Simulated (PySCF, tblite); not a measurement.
**C4H8F3Ge radical: geometry, infrared bands and EPR parameters**

Wanted: the infrared bands and EPR parameters of C4H8F3Ge radical (`FC[CH][CH2][GeH2][CH](F)F`), by calculation.

Programs: tblite 0.8.0 and PySCF 2.14.0, with density-fitted response routines of our own. Each step states its level of theory. These are calculated values for one molecule in the gas phase, unless marked as measured. Atoms are numbered from 0 throughout.

## Step 1: The starting structure

16 atoms, charge 0, multiplicity 2; geometry from: force field or distance geometry start.

Bonds of the start (Å): F0–C1 1.36, C1–C2 1.55, C2–C3 1.53, C3–Ge4 1.94, Ge4–C5 1.95, C5–F6 1.38, C5–F7 1.39, C1–H8 1.11, C1–H9 1.12, C2–H10 1.12, C3–H11 1.09, C3–H12 1.12, Ge4–H13 1.53, Ge4–H14 1.56, C5–H15 1.14.

## Step 2: Optimising the geometry with GFN2-xTB

What the job is given:

```
{"job": {"kind": "relax", "xc": "GFN2-xTB", "basis": "xTB"}, "charge": 0, "multiplicity": 2}
F     -3.795000     0.515200     0.702600
C     -2.664800     0.569800    -0.058300
C     -1.527100    -0.283500     0.562000
C     -0.371400    -0.085000    -0.426200
Ge     1.203000    -1.072400     0.129600
C      2.666500     0.209000     0.078000
F      2.349100     1.109500    -0.924500
F      3.857700    -0.454200    -0.191600
H     -2.243600     1.589700    -0.129600
H     -2.829000     0.189300    -1.094700
H     -1.211500     0.221500     1.512900
H     -0.694500    -0.421500    -1.415800
H     -0.133400     1.009000    -0.426200
H      1.117900    -1.686200     1.533600
H      1.535100    -2.148500    -0.944800
H      2.733500     0.747100     1.081700
```

Run with:

```bash
> OMP_NUM_THREADS=1 python probes_run.py task.json out
```

The driver reads the jobs from task.json and runs them one after another.

What it wrote:

```text
step      E/eV     max force
  0    -779.14071    3.590
  1    -779.49339    1.941
  2    -779.69223    0.885
  3    -779.75057    0.671
  4    -779.83774    0.778
  5    -779.87802    0.702
  6    -779.95365    0.723
  7    -779.99559    0.578
  8    -780.02960    0.496
  9    -780.05039    0.334
 10    -780.06495    0.270
 11    -780.07547    0.220
 12    -780.08304    0.209
 13    -780.08779    0.174
 14    -780.09202    0.187
 15    -780.09691    0.177
 16    -780.10120    0.173
 17    -780.10402    0.136
 18    -780.10588    0.118
 19    -780.10804    0.172
 20    -780.11093    0.182
 21    -780.11384    0.139
 22    -780.11603    0.105
 23    -780.11818    0.116
 24    -780.12107    0.125
 25    -780.12427    0.154
 26    -780.12695    0.134
 27    -780.12894    0.103
 28    -780.13070    0.103
 29    -780.13245    0.098
 30    -780.13409    0.111
 31    -780.13563    0.104
 32    -780.13725    0.105
 33    -780.13895    0.097
 34    -780.14045    0.105
 35    -780.14184    0.127
 36    -780.14334    0.107
 37    -780.14481    0.089
 38    -780.14603    0.063
 39    -780.14692    0.075
 40    -780.14767    0.068
 41    -780.14847    0.076
 42    -780.14922    0.070
 43    -780.14970    0.044
 44    -780.14999    0.046
 45    -780.15030    0.058
 46    -780.15079    0.059
 47    -780.15151    0.067
 48    -780.15236    0.070
 49    -780.15321    0.066
 50    -780.15405    0.089
 51    -780.15502    0.092
 52    -780.15621    0.087
 53    -780.15759    0.090
 54    -780.15906    0.104
 55    -780.16074    0.107
 56    -780.16299    0.136
 57    -780.16615    0.209
 58    -780.16651    0.335
 59    -780.17476    0.187
 60    -780.18160    0.148
 61    -780.19614    0.279
 62    -780.20438    0.442
 63    -780.21290    0.259
 64    -780.22236    0.245
 65    -780.20571    0.679
 66    -780.23390    0.274
 67    -780.23854    0.208
 68    -780.25145    0.219
 69    -780.25729    0.267
 70    -780.26566    0.221
 71    -780.27160    0.222
 72    -780.27635    0.251
 73    -780.28026    0.159
 74    -780.28423    0.193
 75    -780.28691    0.122
 76    -780.28955    0.117
 77    -780.29422    0.123
 78    -780.29609    0.141
 79    -780.29899    0.124
 80    -780.30131    0.108
 81    -780.30375    0.120
 82    -780.30618    0.124
 83    -780.30887    0.128
 84    -780.31139    0.147
 85    -780.31378    0.132
 86    -780.31574    0.120
 87    -780.31705    0.103
 88    -780.31829    0.103
 89    -780.31968    0.114
 90    -780.32126    0.099
 91    -780.32270    0.095
 92    -780.32391    0.074
 93    -780.32480    0.081
 94    -780.32567    0.069
 95    -780.32659    0.068
 96    -780.32758    0.068
 97    -780.32861    0.079
 98    -780.32965    0.080
 99    -780.33071    0.072
100    -780.33182    0.065
101    -780.33266    0.075
102    -780.33315    0.123
103    -780.33399    0.083
104    -780.33493    0.086
105    -780.33612    0.075
106    -780.33722    0.072
107    -780.33813    0.061
108    -780.33873    0.056
109    -780.33931    0.045
110    -780.34012    0.065
111    -780.34100    0.098
112    -780.34169    0.113
113    -780.34260    0.100
114    -780.34374    0.086
115    -780.34543    0.092
116    -780.34739    0.138
117    -780.34865    0.173
118    -780.34846    0.264
119    -780.35190    0.079
120    -780.35286    0.073
121    -780.35408    0.142
122    -780.35521    0.092
123    -780.35757    0.125
124    -780.36003    0.140
125    -780.36285    0.114
126    -780.36600    0.176
127    -780.37021    0.168
128    -780.37435    0.287
129    -780.37892    0.209
130    -780.38463    0.179
131    -780.39212    0.278
132    -780.40200    0.292
133    -780.41175    0.320
134    -780.42429    0.291
135    -780.43188    0.248
136    -780.43937    0.214
137    -780.44291    0.264
138    -780.44823    0.222
139    -780.45142    0.219
140    -780.45643    0.160
141    -780.45979    0.202
142    -780.46303    0.144
143    -780.46626    0.141
144    -780.47055    0.175
145    -780.47417    0.191
146    -780.47791    0.150
147    -780.48169    0.127
148    -780.48509    0.130
149    -780.48887    0.188
150    -780.49266    0.214
151    -780.47506    0.645
152    -780.49839    0.173
153    -780.50132    0.121
154    -780.50424    0.262
155    -780.50693    0.052
156    -780.50767    0.049
157    -780.50901    0.071
158    -780.50978    0.048
159    -780.51091    0.092
160    -780.51143    0.078
161    -780.51210    0.071
162    -780.51289    0.058
163    -780.51360    0.065
164    -780.51437    0.077
165    -780.51523    0.082
166    -780.51624    0.064
167    -780.51721    0.061
168    -780.51803    0.059
169    -780.51871    0.062
170    -780.51930    0.057
171    -780.51983    0.065
172    -780.52032    0.060
173    -780.52080    0.058
174    -780.52140    0.062
175    -780.52217    0.062
176    -780.52298    0.074
177    -780.52377    0.075
178    -780.52466    0.081
179    -780.52573    0.079
180    -780.52716    0.093
181    -780.52903    0.120
182    -780.53159    0.114
183    -780.53459    0.156
184    -780.53817    0.140
185    -780.54074    0.119
186    -780.54330    0.123
187    -780.54487    0.113
188    -780.54368    0.211
189    -780.54731    0.078
190    -780.54800    0.058
191    -780.54920    0.082
192    -780.54983    0.065
193    -780.55115    0.089
194    -780.55255    0.110
195    -780.55504    0.124
196    -780.55747    0.169
197    -780.55888    0.147
198    -780.56067    0.126
199    -780.56175    0.087
200    -780.56274    0.054
201    -780.56312    0.058
202    -780.56355    0.053
203    -780.56386    0.036
204    -780.56402    0.023
205    -780.56413    0.017
206    -780.56417    0.014
207    -780.56420    0.015
208    -780.56424    0.015
209    -780.56428    0.012
210    -780.56431    0.012
211    -780.56433    0.010
212    -780.56434    0.007
```

Step by step: (not every step is listed)

| step | energy from step 0 (eV) | largest force (eV/Å) |
| --- | --- | --- |
| 0 | 0.0000 | 3.5902 |
| 1 | -0.3527 | 1.9405 |
| 2 | -0.5515 | 0.8848 |
| 3 | -0.6099 | 0.6711 |
| 4 | -0.6970 | 0.7780 |
| 5 | -0.7373 | 0.7023 |
| 6 | -0.8129 | 0.7229 |
| 7 | -0.8549 | 0.5785 |
| 8 | -0.8889 | 0.4955 |
| 27 | -0.9882 | 0.1026 |
| 46 | -1.0101 | 0.0595 |
| 65 | -1.0650 | 0.6786 |
| 84 | -1.1707 | 0.1468 |
| 103 | -1.1933 | 0.0829 |
| 122 | -1.2145 | 0.0924 |
| 141 | -1.3191 | 0.2015 |
| 160 | -1.3707 | 0.0780 |
| 179 | -1.3850 | 0.0794 |
| 198 | -1.4200 | 0.1264 |
| 207 | -1.4235 | 0.0146 |
| 208 | -1.4235 | 0.0149 |
| 209 | -1.4236 | 0.0121 |
| 210 | -1.4236 | 0.0124 |
| 211 | -1.4236 | 0.0104 |
| 212 | -1.4236 | 0.0073 |

Distances of close pairs at the start and the end, largest changes first:

| bond | before (Å) | after (Å) | change (Å) |
| --- | --- | --- | --- |
| C3–Ge4 | 1.940 | 2.054 | +0.115 |
| C2–C3 | 1.533 | 1.449 | -0.085 |
| Ge4–C5 | 1.946 | 2.028 | +0.082 |
| C1–C2 | 1.552 | 1.470 | -0.081 |
| F0–C1 | 1.364 | 1.426 | +0.063 |
| Ge4–H14 | 1.556 | 1.500 | -0.056 |
| C2–H10 | 1.122 | 1.077 | -0.045 |
| C5–H15 | 1.141 | 1.097 | -0.044 |

The next job starts from the end point, and lists it.

## Step 3: Infrared spectrum with GFN2-xTB

What the job is given:

```
{"job": {"kind": "ir", "xc": "GFN2-xTB", "basis": "xTB"}, "charge": 0, "multiplicity": 2}
F     -1.912195    -1.298087     0.305479
C     -2.520458    -0.084496    -0.131904
C     -1.602929     1.031562     0.140245
C     -0.265153     0.949852    -0.410180
Ge     0.764043    -0.665508     0.332999
C      2.733509    -0.256907     0.075200
F      2.959533    -0.037469    -1.251304
F      3.445182    -1.369328     0.406058
H     -3.466446    -0.014379     0.406040
H     -2.691496    -0.248329    -1.201737
H     -1.786057     1.649479     1.002974
H     -0.271288     0.767382    -1.487964
H      0.324627     1.840594    -0.198675
H      0.543906    -0.896036     1.804105
H      0.562898    -1.944616    -0.425072
H      3.174723     0.585233     0.622325
```

What it wrote:

```text
mode    cm-1     km/mol
  1      26.4      1.54
  2      46.9      1.72
  3      63.3      1.46
  4      77.3      3.57
  5     130.8      6.57
  6     197.2     12.82
  7     208.0      4.27
  8     237.3     22.85
  9     295.5      7.23
 10     372.0     37.22
 11     449.7     40.84
 12     460.6      7.97
 13     473.6     10.36
 14     522.9      9.75
 15     611.9     12.71
 16     637.5    150.30
 17     683.2    138.82
 18     767.2     30.48
 19     790.3     50.56
 20     802.6    202.40
 21     930.1      7.75
 22     985.3     18.43
 23     987.8    146.65
 24    1054.0    101.98
 25    1108.8     25.78
 26    1139.1     13.71
 27    1184.7      2.95
 28    1196.9     39.82
 29    1211.6      1.68
 30    1264.3      3.15
 31    1271.3     12.18
 32    1324.2      2.36
 33    1422.5      1.71
 34    1429.4      2.10
 35    1941.3    192.68
 36    2026.3    430.59
 37    2897.2     41.09
 38    2913.5     11.13
 39    2917.7     25.02
 40    2981.7     24.40
 41    2990.0     19.28
 42    3101.7     24.45
```

The strongest bands and the atoms that carry them (share of the mass-weighted mode):

| cm⁻¹ | km/mol | atoms |
| --- | --- | --- |
| 638 | 150.3 | H13 52 %, C2 21 % |
| 683 | 138.8 | H14 69 %, C5 15 % |
| 790 | 50.6 | H12 21 %, H11 20 %, C3 19 %, H14 10 % |
| 803 | 202.4 | H14 32 %, H13 28 %, C1 20 %, F0 11 % |
| 988 | 146.7 | C5 61 %, F6 19 %, F7 16 % |
| 1054 | 102.0 | C5 54 %, F7 21 %, F6 18 % |
| 1941 | 192.7 | H13 67 %, H14 32 % |
| 2026 | 430.6 | H14 67 %, H13 32 % |

## Step 4: EPR parameters: B3LYP/def2-TZVP-core+pcH-1

The job, as its differences from that of step 3:

```diff
@@ -1,2 +1,2 @@
-{"job": {"kind": "ir", "xc": "GFN2-xTB", "basis": "xTB"}, "charge": 0, "multiplicity": 2}
+{"job": {"kind": "epr", "basis": "pcH-1"}, "charge": 0, "multiplicity": 2}
 F     -1.912195    -1.298087     0.305479
```

Method: UKS B3LYP, def2-TZVP-core on Ge, pcH-1 on C F H, non-relativistic, mean-field spin-orbit, GIAO.

What it wrote:

```text
UKS, coarse grid
  cycle   1  E = -2533.60910847  |g| = 1.44e+00
  cycle   2  E = -2533.39981759  |g| = 1.29e+00
  cycle   3  E = -2533.72995678  |g| = 4.41e-01
  cycle   4  E = -2533.78215458  |g| = 1.03e-01
  cycle   5  E = -2533.78437831  |g| = 1.87e-02
  cycle   6  E = -2533.78447073  |g| = 5.62e-03
  cycle   7  E = -2533.78448330  |g| = 2.32e-03
  cycle   8  E = -2533.78448745  |g| = 8.51e-04
UKS, final grid
  cycle   1  E = -2533.78449007  |g| = 9.02e-04
  cycle   2  E = -2533.78448982  |g| = 1.38e-03
  cycle   3  E = -2533.78449034  |g| = 8.96e-05
  cycle   4  E = -2533.78449035  |g| = 6.23e-05
  cycle   5  E = -2533.78449035  |g| = 2.53e-05
E = -2533.78449035 Eh   <S^2> = 0.7540 (exact 0.7500)
g shifts (ppm)      1          2          3
  rmc          -174       -174       -174
  gc             21         48         29
  oz_so       -1771       -423        181
  total       -1924       -549         37
hyperfine (MHz)  atom isotope    a_iso     a_fc   dipolar eigenvalues
    0   19F     230.47     229.92    -98.81    -96.89    195.71
    1   13C      -0.33      -0.32     -2.51      0.28      2.23
    2   13C     104.53     104.64    -72.34    -71.99    144.33
    3   13C     -31.27     -31.27     -2.95      0.50      2.45
    4  73Ge     -64.82     -65.40    -10.96      5.16      5.80
    5   13C      26.59      26.61     -2.53     -2.44      4.96
    6   19F       0.05       0.12     -4.12     -2.65      6.77
    7   19F      32.02      31.90    -17.67    -16.29     33.96
    8    1H       0.20       0.21     -6.03     -3.46      9.48
    9    1H      45.45      45.46     -6.49     -2.39      8.88
   10    1H     -47.22     -47.24    -34.31     -0.92     35.23
   11    1H      74.76      74.76     -4.48     -3.53      8.01
   12    1H      15.27      15.27     -3.99     -3.53      7.53
   13    1H      -1.52      -1.53     -2.64     -1.28      3.92
   14    1H       6.93       6.92     -2.03     -0.89      2.92
   15    1H       0.55       0.56     -1.45     -0.38      1.83
```

Run time: 5 min. Hardware: 1 thread of Arm Neoverse V2, shared host; peak memory 1.5 GiB.

Principal g values 2.00040, 2.00177, 2.00236; g(iso) = 2.00151, against 2.00232 for a free electron.

Hyperfine couplings; where a row names several nuclei, a(iso) is their mean (it holds for fast rotation or exchange) and the dipolar term the largest among them:

| nuclei | isotope | a(iso) (MHz) | a(iso) (G, at g = 2.0023) | largest dipolar term (MHz) |
| --- | --- | --- | --- | --- |
| F0 | 19F | 230.5 | 82.2 | 195.7 |
| C2 | 13C | 104.5 | 37.3 | 144.3 |
| Ge4 | 73Ge | -64.8 | -23.1 | -11.0 |
| H10 | 1H | -47.2 | -16.9 | 35.2 |
| H11, H12 | 1H | 45.0 | 16.1 | 8.0 |
| C3 | 13C | -31.3 | -11.2 | -3.0 |
| C5 | 13C | 26.6 | 9.5 | 5.0 |
| H8, H9 | 1H | 22.8 | 8.1 | 9.5 |
| F6, F7 | 19F | 16.0 | 5.7 | 34.0 |
| H13, H14 | 1H | 2.7 | 1.0 | 3.9 |
| H15 | 1H | 0.6 | 0.2 | 1.8 |
| C1 | 13C | -0.3 | -0.1 | -2.5 |

Mulliken spin populations:

F0 0.04; C1 -0.03; C2 0.92; C3 -0.08; Ge4 0.09; C5 0.03; F6 0.00; F7 0.01; H8 0.00; H9 0.02; H10 -0.04; H11 0.03; H12 0.01; H13 0.00; H14 0.01; H15 0.00

In first order the couplings over 0.8 MHz of 19F, 1H give 324 distinct lines over 160.9 G, if the averaged nuclei exchange fast; the same motion can average rows kept apart here too.

Orbitals, density, ELF and potential are computed afterwards from the orbital file.

ELF in a plane through or near 8 of the atoms.

Ten even steps from '0' (0.00) to '9' (1.00):
```
0000000000000000000000000000
0000000000000000000000000000
0000000000000000000000000000
0000000000016761000000000000
0000000000059994012310000000
0000000000069996136641000000
0000000000039996478752000000
0000002320016834868740000000
0000015744326835916721100000
0000014228723786579757750000
0001445129545252155379991000
0002886757267220134189992000
0002776711212211767436870000
0000478610366502868600110000
0000134300378501588610000000
0000000000266300145300000000
0000000000122100011000000000
0000000000000000000000000000
0000000000000000000000000000
0000000000000000000000000000
```
The map spans 12.4 Å across and 8.9 Å up, centred on the molecule. Atoms in the plane (x, y in Å): F0 (1.7, -1.6), C1 (2.5, -0.4), C2 (1.7, 0.8), C3 (0.4, 1.0), Ge4 (-0.8, -0.6), C5 (-2.7, 0.1), F7 (-3.6, -1.0), H12 (-0.1, 1.9).

log10 of the density (e/Å³) in the same plane.

Ten even steps from ' ' (-4.0) to '@' (2.2):
```
                                                        
                                                        
                      ............                      
                    ..::--------::::::::..              
          ..........::--========--------::..            
        ..::::::::::::==++****++========--::..          
      ..::----==------==++******++++++====--::..        
      ..--====++++==--==++************++==--::..        
      ::--==++****++++++++********##****++==--::..      
    ..::==++**####**++++******************++==--::      
    ::--++******##****##%%**++++++****##****++==::..    
    ::==**####********@@@@**++==++**********++==::..    
    ::==**####**++==++****++++++**%%##**++++==--::      
    ..--++****++======++++++==++**@@##**==----::..      
      ::========----==++++======++****++==::::..        
        ::------::::--====------==++++==--....          
          ........::::----::::::--------..              
                  ............    ..                    
                                                        
                                                        
```
The map spans 12.4 Å across and 8.9 Å up, centred on the molecule. Atoms in the plane (x, y in Å): F0 (1.7, -1.6), C1 (2.5, -0.4), C2 (1.7, 0.8), C3 (0.4, 1.0), Ge4 (-0.8, -0.6), C5 (-2.7, 0.1), F7 (-3.6, -1.0), H12 (-0.1, 1.9).

On the surface of density 0.002 e/bohr³ the electrostatic potential runs from -1.00 V near F7 to 1.25 V near H15.

The spin density lies nearest to C2 60 %; H10 9 %; Ge4 6 %.

## Step 5: Summary of results

| quantity | value |
| --- | --- |
| strongest single infrared mode (GFN2-xTB) | 2026 cm⁻¹, 431 km/mol |
| zero-point energy (GFN2-xTB) | 66.0 kcal/mol |
| g(iso) (B3LYP) | 2.00151 |
| ⟨S²⟩ | 0.754 (exact 0.75) |
| largest a(iso) (averaged by class) | 19F on F0, 230.5 MHz |
| potential on the surface of density 0.002 e/bohr³, 1st and 99th percentile | -1.00 V and 1.25 V |

**Reading.** Over 212 steps the energy fell by 1.424 eV; of the close pairs, C3–Ge4 changed most, 1.940 to 2.054 Å. No mode is imaginary among the 42: a minimum at this level. The strongest single mode, at 2026 cm⁻¹, moves mainly H14. GFN2-xTB is a fitted tight-binding method: band positions and strengths are rough. Its intensities can rank the bands wrongly. Most of the unpaired spin sits on C2 (0.92 e). The isotropic g lies 0.8 ppt below the free-electron value. The hyperfine terms hold no scalar relativity, which the heavier nuclei need. These values are for one conformer; the search (at its own cheap level) found 2 more, at 0.23, 2.44 kcal/mol, and measured spectra average over such forms.
